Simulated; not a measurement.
# ZnSnP2: the cost of one run

Program: an electronic-structure code. Level of theory: DFT PBEsol, scalar-relativistic, plane waves, PAW. These are calculated values, not measurements.

2 further runs of the same task are left out: 2 set aside as unsound or not needed.

## (1) The structure to begin with

Symmetry: I-42d, No. 122, tetragonal system. The conventional cell has a = 5.621 Å, b = 5.621 Å, c = 11.282 Å, α = 90.00°, β = 90.00°, γ = 90.00°. Zn (site symmetry -4) is surrounded by 4 P at 2.36 Å. Around Sn (site symmetry -4) lie 4 P at 2.52 Å. Around P (site symmetry 2) lie 2 Zn at 2.36 Å and 2 Sn at 2.52 Å.

Coordinates:

```cif
data_structure
_symmetry_space_group_name_H-M 'I-42d'
_symmetry_Int_Tables_number 122
_cell_length_a 5.6214
_cell_length_b 5.6214
_cell_length_c 11.2823
_cell_angle_alpha 90.000
_cell_angle_beta 90.000
_cell_angle_gamma 90.000
_cell_volume 356.53
loop_
_atom_site_label
_atom_site_type_symbol
_atom_site_symmetry_multiplicity
_atom_site_Wyckoff_symbol
_atom_site_fract_x
_atom_site_fract_y
_atom_site_fract_z
_atom_site_occupancy
Zn1 Zn 4 a 0.00000 0.50000 0.25000 1
Sn1 Sn 4 b 0.50000 0.00000 0.25000 1
P1 P 8 d 0.22549 0.25000 0.12500 1
```

It goes back to an entry of the Materials Project, which need not be the stable form.

This cell was relaxed beforehand with the same method: volume 22.28 Å³/atom, gap on the mesh 0.80 eV.

Its energy, with the smearing taken to zero, is -21422.9834 eV for the 8-atom cell on a 8×8×8 mesh; differences below count from it.

## (2) Next cell: atoms packed at random at 1.08 times the crystal's volume

3 Zn, 3 Sn, 6 P were thrown into a skewed cell at random, at 1.08 times a reference volume of the solid, and pushed apart as soft spheres.

The cell holds 3 Zn, 3 Sn, 6 P: a = 6.567 Å, b = 6.560 Å, c = 6.727 Å, α = 93.62°, β = 89.81°, γ = 93.07°.

## (3) Relaxing on a coarse mesh

A cheap relaxation: coarse mesh, no symmetry, loose thresholds.

Input file input.yaml:

```yaml
crystal:
  lattice:
    - [6.564613, -0.175601, 0.008279]
    - [-0.175601, 6.554196, -0.209813]
    - [0.008279, -0.209813, 6.72345]
  atoms:
    - { symbol: Zn, position: [0.9957261601, 0.0803510972, 0.4954014939] }
    - { symbol: Zn, position: [0.5632461705, 0.9613890485, 0.2517923417] }
    - { symbol: Zn, position: [0.3470942055, 0.7847594651, 0.7592895822] }
    - { symbol: Sn, position: [0.4744588812, 0.591868502, 0.0735564761] }
    - { symbol: Sn, position: [0.7470908141, 0.6355428476, 0.5672885148] }
    - { symbol: Sn, position: [0.9136739543, 0.816580346, 0.1341396096] }
    - { symbol: P, position: [0.3199728184, 0.6684317495, 0.4174598077] }
    - { symbol: P, position: [0.2636662517, 0.9865731264, 0.0496252411] }
    - { symbol: P, position: [0.9676644227, 0.3498916384, 0.213194505] }
    - { symbol: P, position: [0.6012249556, 0.1504426415, 0.5572354593] }
    - { symbol: P, position: [0.9602669454, 0.0903215998, 0.8919520721] }
    - { symbol: P, position: [0.3038802886, 0.1281762899, 0.695358756] }
  symmetry: { detect: false }
basis:
  ecutwfc: 420
kpoints:
  mp_grid: { grid: [2, 2, 2], shift: [0.5, 0.5, 0.5] }
hamiltonian:
  xc: pbesol
scf:
  occupations: { method: gaussian, width: 0.1 }
  lower_state_search: "off"
output:
  forces: true
  stress: true
  eigenvalues: true
relax:
  adjacent_minimum: "off"
  f_tol: 0.04
  max_steps: 70
  cell: { stress_tol: 0.3 }
```

Run with:

```
> dft run input.yaml --threads 2 --pin off --max-ram 4096MiB --backend cpu --events-out ev --progress --plain --runs-dir out
```

**Question.** How long does this run take on 2 threads of Intel Xeon Platinum 8375C at 2.90GHz (Ice Lake), shared host, and how much memory does it need?

About 3.2 min, with a peak of 0.64 GiB.
